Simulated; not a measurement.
# CsHf3Cd: what a guessed cell relaxes into

Where does this trial cell of CsHf3Cd go when cell and atoms are let free?

Program: an electronic-structure code. Level of theory: DFT PBE, scalar-relativistic, plane waves, PAW. These are calculated values, not measurements.

1 further run of the same task is left out (it didn't finish).

## 1. The starting structure

The structure is cubic, space group Pm-3m (No. 221). The conventional cell has a = 5.203 Å, b = 5.203 Å, c = 5.203 Å, α = 90.00°, β = 90.00°, γ = 90.00°. Cs (site symmetry m-3m) has 6 Hf at 2.60 Å in its first shell of neighbours. Hf (site symmetry 4/mmm) is surrounded by 2 Cs at 2.60 Å. Cd (site symmetry m-3m) has 12 Hf at 3.68 Å in its first shell of neighbours.

Coordinates:

```cif
data_structure
_symmetry_space_group_name_H-M 'Pm-3m'
_symmetry_Int_Tables_number 221
_cell_length_a 5.2026
_cell_length_b 5.2026
_cell_length_c 5.2026
_cell_angle_alpha 90.000
_cell_angle_beta 90.000
_cell_angle_gamma 90.000
_cell_volume 140.82
loop_
_atom_site_label
_atom_site_type_symbol
_atom_site_symmetry_multiplicity
_atom_site_Wyckoff_symbol
_atom_site_fract_x
_atom_site_fract_y
_atom_site_fract_z
_atom_site_occupancy
Cs1 Cs 1 a 0.00000 0.00000 0.00000 1
Hf1 Hf 3 d 0.50000 0.00000 0.00000 1
Cd1 Cd 1 b 0.50000 0.50000 0.50000 1
```

The cell is invented: random cell by space group and Wyckoff sites (Pm-3m, No. 221). Lengths come from tabulated atomic sizes and are only a guess.

## 2. A first look at the guess

The input, input.yaml:

```yaml
crystal:
  lattice:
    - [5.20259235, 0.0, 0.0]
    - [0.0, 5.20259235, 0.0]
    - [0.0, 0.0, 5.20259235]
  atoms:
    - { symbol: Cs, position: [0.0, 0.0, 0.0] }
    - { symbol: Hf, position: [0.5, 0.0, 0.0] }
    - { symbol: Hf, position: [0.0, 0.5, 0.0] }
    - { symbol: Hf, position: [0.0, 0.0, 0.5] }
    - { symbol: Cd, position: [0.5, 0.5, 0.5] }
basis:
  ecutwfc: 420
kpoints:
  mp_grid: { grid: [4, 4, 4] }
hamiltonian:
  xc: pbe
scf:
  occupations: { method: gaussian, width: 0.1 }
  lower_state_search: "off"
output:
  forces: true
  stress: true
  eigenvalues: true
```

Started as:

```
dft run input.yaml --threads 1 --pin off --max-ram 2560MiB --backend cpu --events-out ev --progress --plain --runs-dir out
```

The program printed, cut to the lines that bear on the results:

```text
[...]
SCF converged after 10 iterations
Free energy (F): -61078.302914 eV
[...]
E sigma→0 (E₀):  -61078.276852 eV
Entropy (-TS):   -0.052123 eV (-10.425 meV/atom)
Fermi energy:    13.748689 eV
[...]
--- Forces (eV/Å), atoms counted from 1 ---
  atom   1  Cs    -0.00000000    -0.00000000    -0.00000000
  atom   2  Hf     0.00000000    -0.00000000     0.00000000
  atom   3  Hf     0.00000000    -0.00000000     0.00000000
  atom   4  Hf     0.00000000     0.00000000     0.00000000
  atom   5  Cd     0.00000000    -0.00000000    -0.00000000
[...]
--- Stress (GPa, compression-positive) ---
        0.986863       0.000000       0.000000
        0.000000       0.986863       0.000000
        0.000000       0.000000       0.986863
  P = ⅓ Tr σ = 0.9869 GPa (9.869 kbar)
--- Band table (eV; the first three rows and the last of 10) ---
[...]
```

It took 2.9 s on 1 thread of Intel Xeon 6975P-C (Granite Rapids), shared host; peak memory 0.52 GiB.

Read-out: pressure 1.0 GPa, largest force 0.00 eV/Å, gap on this mesh none (metal). A guess like this is first relaxed loosely on the coarse mesh.

## 3. Rough relaxation on the coarse mesh

Changes to input.yaml since step 2:

```diff
@@ -24 +24,6 @@
   eigenvalues: true
+relax:
+  adjacent_minimum: "off"
+  f_tol: 0.04
+  max_steps: 70
+  cell: { stress_tol: 0.4 }
```

Started as:

```
dft run input.yaml --threads 1 --pin off --max-ram 2560MiB --backend cpu --events-out ev --progress --plain --runs-dir out
```

The program printed, cut to the lines that bear on the results:

```text
Warning: RAYON_NUM_THREADS=1 ignored (pool sized by the plan → 1); use --threads N
[...]
Pseudopotentials: kind: paw
Pseudopotential: Cs, paw, valence charge 9, recommended cutoff 420 eV (normal), Cs.paw
Pseudopotential: Hf, paw, valence charge 26, recommended cutoff 420 eV (normal), Hf.paw
Pseudopotential: Cd, paw, valence charge 20, recommended cutoff 420 eV (normal), Cd.paw
Functional definition: PBE
[...]
Crystal: 5 atoms, lattice volume = 140.818 Å³
Basis set: ecut = 420 eV, 2777 PW (Γ), exchange–correlation on 72×72×72 points (8 copies of the dense FFT grid, shifted against one another)
Bands: 65, of which v1, the nominal top of the filled ones, is band 54 counted from 1 (53 counted from 0)
Symmetry: 48 space group operations
Space group: Pm-3m (ITA 221), of the structure as read, at distance tolerance 5.2e-5 Å
k-points: 10 of 64
[...]
       -0.000000      -0.000000      -0.015133
  P = ⅓ Tr σ = -0.0151 GPa (-0.151 kbar)
--- Band table (eV; the first three rows and the last of 10) ---
[...]
--- Relaxed structure (3 steps of the walk, 3 accepted, 1 SCFs on fresh bases) ---
  F+E_penalty+E_count = -61078.30973761 eV   max|allowed force component| = 1.830e-28 eV/Å   (the final SCF, on the basis selected at the relaxed cell)
  cell:  # Å, volume = 143.1150 Å³
    - [5.230723513774938, -3.2098832406453924e-35, 1.2839532962581572e-34]
    - [1.6049416203226966e-34, 5.230723513774938, 0.0]
    - [0.0, 0.0, 5.230723513774938]
  atoms:
    - { symbol: Cs, position: [2.665343480071402e-34, 2.221119566679258e-35, 4.4422391334698445e-35] }
    - { symbol: Hf, position: [0.49999999999999994, 1.641160568754837e-34, 7.403731889161299e-36] }
    - { symbol: Hf, position: [-1.2216157617038257e-34, 0.49999999999999994, 7.403731889161299e-36] }
    - { symbol: Hf, position: [-2.208780013582721e-34, -3.331679350081172e-35, 0.49999999999999994] }
    - { symbol: Cd, position: [0.49999999999999994, 0.49999999999999994, 0.49999999999999994] }
```

Run time: 13 s. Hardware: 1 thread of Intel Xeon 6975P-C (Granite Rapids), shared host; peak memory 0.53 GiB.

Step by step:

| step | E - E(step 1) (eV/cell) | largest force component (eV/Å) | pressure (GPa) | volume (Å³) |
| --- | --- | --- | --- | --- |
| 1 | 0.0000 | 0.0000 | 0.99 | 140.82 |
| 2 | -0.0049 | 0.0000 | -0.42 | 144.11 |
| 3 | -0.0064 | 0.0000 | -0.02 | 143.12 |
| 4 | -0.0068 | 0.0000 | -0.02 | 143.12 |

Step 1 is the start. Step 4 repeats the geometry before it on a plane-wave basis chosen anew for that cell, so its energy need not be comparable with the rows above.

|  | before | after | change |
| --- | --- | --- | --- |
| a (Å) | 5.203 | 5.231 | +0.5 % |
| b (Å) | 5.203 | 5.231 | +0.5 % |
| c (Å) | 5.203 | 5.231 | +0.5 % |
| volume (Å³/atom) | 28.16 | 28.62 | +1.6 % |
| shortest distance (Å) | 2.601 | 2.615 | +0.5 % |
| space group (0.01 Å) | Pm-3m | Pm-3m | same |

Forces and stress were held to the start's 48 operations: a distortion of lower symmetry was not tested.

## 4. Final relaxation

The end of the coarse run is made exact in the group found at a tolerance of 0.06 Å and reduced to its primitive cell.

The input, input.yaml:

```yaml
crystal:
  lattice:
    - [5.2307235138, 0.0, 0.0]
    - [0.0, 5.2307235138, 0.0]
    - [0.0, 0.0, 5.2307235138]
  atoms:
    - { symbol: Cs, position: [0.0, 0.0, 0.0] }
    - { symbol: Hf, position: [0.5, 0.0, 0.0] }
    - { symbol: Hf, position: [0.0, 0.5, 0.0] }
    - { symbol: Hf, position: [0.0, 0.0, 0.5] }
    - { symbol: Cd, position: [0.5, 0.5, 0.5] }
basis:
  ecutwfc: 420
kpoints:
  mp_grid: { grid: [8, 8, 8] }
hamiltonian:
  xc: pbe
scf:
  occupations: { method: gaussian, width: 0.1 }
output:
  forces: true
  stress: true
  eigenvalues: true
relax:
  adjacent_minimum: "off"
  f_tol: 0.01
  max_steps: 80
  cell: { stress_tol: 0.05 }
```

Started as:

```
dft run input.yaml --threads 1 --pin off --max-ram 2560MiB --backend cpu --events-out ev --progress --plain --runs-dir out
```

The program printed, cut to the lines that bear on the results:

```text
Warning: RAYON_NUM_THREADS=1 ignored (pool sized by the plan → 1); use --threads N
[...]
Pseudopotentials: kind: paw
Pseudopotential: Cs, paw, valence charge 9, recommended cutoff 420 eV (normal), Cs.paw
Pseudopotential: Hf, paw, valence charge 26, recommended cutoff 420 eV (normal), Hf.paw
Pseudopotential: Cd, paw, valence charge 20, recommended cutoff 420 eV (normal), Cd.paw
Functional definition: PBE
[...]
Crystal: 5 atoms, lattice volume = 143.115 Å³
Basis set: ecut = 420 eV, 2801 PW (Γ), exchange–correlation on 72×72×72 points (8 copies of the dense FFT grid, shifted against one another)
Bands: 65, of which v1, the nominal top of the filled ones, is band 54 counted from 1 (53 counted from 0)
Symmetry: 48 space group operations
Space group: Pm-3m (ITA 221), of the structure as read, at distance tolerance 5.2e-5 Å
k-points: 35 of 512
[...]
  P = ⅓ Tr σ = -0.0003 GPa (-0.003 kbar)
--- Band table (eV; the first three rows and the last of 35) ---
[...]
--- Relaxed structure (3 steps of the walk, 3 accepted, 1 SCFs on fresh bases) ---
  F+E_penalty+E_count = -61078.31537439 eV   max|allowed force component| = 1.069e-28 eV/Å   (the final SCF, on the basis selected at the relaxed cell)
  cell:  # Å, volume = 143.6930 Å³
    - [5.237755782536393, 2.8086478355647186e-35, 6.419766481290786e-35]
    - [2.8086478355647186e-35, 5.237755782536393, -2.5679065925163143e-34]
    - [6.419766481290786e-35, -2.5679065925163143e-34, 5.237755782536393]
  atoms:
    - { symbol: Cs, position: [1.926890868730855e-34, -1.7182466345460115e-35, -5.216105854871123e-36] }
    - { symbol: Hf, position: [0.5000000000000001, 4.418348488826462e-35, 2.454638049345862e-36] }
    - { symbol: Hf, position: [-4.663812293773438e-35, 0.5000000000000001, 5.522935611017032e-36] }
    - { symbol: Hf, position: [-4.81722717185532e-35, -6.443424879488242e-36, 0.5000000000000001] }
    - { symbol: Cd, position: [0.5000000000000001, 0.5000000000000001, 0.5000000000000001] }
```

It took 38 s on 1 thread of Intel Xeon 6975P-C (Granite Rapids), shared host; peak memory 0.65 GiB.

Relaxation path:

| step | E - E(step 1) (eV/cell) | largest force component (eV/Å) | pressure (GPa) | volume (Å³) |
| --- | --- | --- | --- | --- |
| 1 | 0.0000 | 0.0000 | 0.22 | 143.12 |
| 2 | -0.0002 | 0.0000 | -0.06 | 143.85 |
| 3 | -0.0003 | 0.0000 | 0.00 | 143.69 |
| 4 | -0.0004 | 0.0000 | 0.00 | 143.69 |

Step 1 is the start. Step 4 repeats the geometry before it on a plane-wave basis chosen anew for that cell, so its energy need not be comparable with the rows above.

|  | before | after | change |
| --- | --- | --- | --- |
| a (Å) | 5.231 | 5.238 | +0.1 % |
| b (Å) | 5.231 | 5.238 | +0.1 % |
| c (Å) | 5.231 | 5.238 | +0.1 % |
| volume (Å³/atom) | 28.62 | 28.74 | +0.4 % |
| shortest distance (Å) | 2.615 | 2.619 | +0.1 % |
| space group (0.01 Å) | Pm-3m | Pm-3m | same |

Forces and stress were held to the start's 48 operations: a distortion of lower symmetry was not tested.

## 5. What came out

```
                              quantity                                                                      value
symmetry at the end (tolerance 0.05 Å)                                                space group Pm-3m (No. 221)
                     conventional cell  a = 5.238 Å, b = 5.238 Å, c = 5.238 Å, α = 90.00°, β = 90.00°, γ = 90.00°
                                volume                                                              28.74 Å³/atom
              energy over the elements                                                              +2.20 eV/atom
                       gap on the mesh                                                               none (metal)
```

In words: The space group Pm-3m (No. 221) is kept, and the volume per atom grows by 2.0 % from the first guess. With a positive formation energy it can't be a ground state. No finished test with a distortion of lower symmetry is shown, so the end may be a saddle point. Spin-orbit coupling is left out for Hf.
